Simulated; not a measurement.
Run this with the program, Python API and show what comes out.

Script `scan_ch5albn.py`:
```python
import warnings

import dft
import numpy as np

warnings.simplefilter("ignore", dft.DeckWarning)

geometry_ang = [
    ("N", [-0.4413, 1.9438, -1.1887]),
    ("Al", [0.049, 0.4873, -0.1478]),
    ("B", [1.3452, -1.0727, 0.4572]),
    ("C", [-0.1141, -1.0565, 0.8569]),
    ("H", [-0.8643, 1.598, -2.1136]),
    ("H", [-1.2924, 2.4481, -0.7018]),
    ("H", [2.4605, -1.6012, 0.4682]),
    ("H", [-0.7066, -1.8726, 0.3601]),
    ("H", [-0.3475, -0.9205, 1.9922]),
]
system = dft.Crystal.molecule()
for symbol, xyz in geometry_ang:
    system = system.atom(symbol, xyz)

symbols = [site.symbol for site in system.cartesian_sites]
start = np.array([site.position_ang for site in system.cartesian_sites])
axis = (start[4] - start[0]) / np.linalg.norm(start[4] - start[0])
moving = [4]
lengths, energies = [0.91, 0.99, 1.07, 1.18, 1.34, 1.61, 1.93, 2.36], []
for length in lengths:
    xyz = start.copy()
    xyz[moving] += (length - np.linalg.norm(start[4] - start[0])) * axis
    point = dft.Crystal.molecule()
    for symbol, xyz in zip(symbols, xyz):
        point = point.atom(symbol, xyz.tolist())
    model = (
        point.calculation()
        .basis(gaussian="def2-SVP")
        .functional("pbe", dispersion="d4")
        .spin("collinear")
    )
    rep = model.run(threads=1, pin="off").report
    energies.append(rep["free_energy_ev"])
    print(f"r = {length:6.3f} A  E = {energies[-1]:.5f} eV  <S^2> = {abs(rep['mean_field']['state']['spin_squared']):.3f}")

print("energy above the lowest point (eV):", [round(e - min(energies), 3) for e in energies])
```

```console
$ python scan_ch5albn.py
r =  0.910 A  E = -9865.72614 eV  <S^2> = 0.531
r =  0.990 A  E = -9866.09337 eV  <S^2> = 0.528
r =  1.070 A  E = -9866.11212 eV  <S^2> = 0.526
r =  1.180 A  E = -9865.81791 eV  <S^2> = 0.524
r =  1.340 A  E = -9865.10055 eV  <S^2> = 0.524
r =  1.610 A  E = -9863.80736 eV  <S^2> = 0.550
r =  1.930 A  E = -9862.76674 eV  <S^2> = 0.751
r =  2.360 A  E = -9862.24358 eV  <S^2> = 1.013
energy above the lowest point (eV): [0.386, 0.019, 0.0, 0.294, 1.012, 2.305, 3.345, 3.869]
```

What to keep in mind:
- Total energies depend on the basis set; only differences at equal settings carry meaning.
- The rest of the molecule is held rigid at a force-field or estimated start geometry, and the basis set is modest; single-reference methods fail as a bond breaks.
- The expectation value of S² is noticeably off S(S+1) in at least one run, so that state is spin-contaminated.
- Run time: 110 s on 1 thread of Arm Neoverse V1, with other jobs on the host, peak memory 0.26 GiB.

(Lines on the test bed's own set-up are left out of the output.)
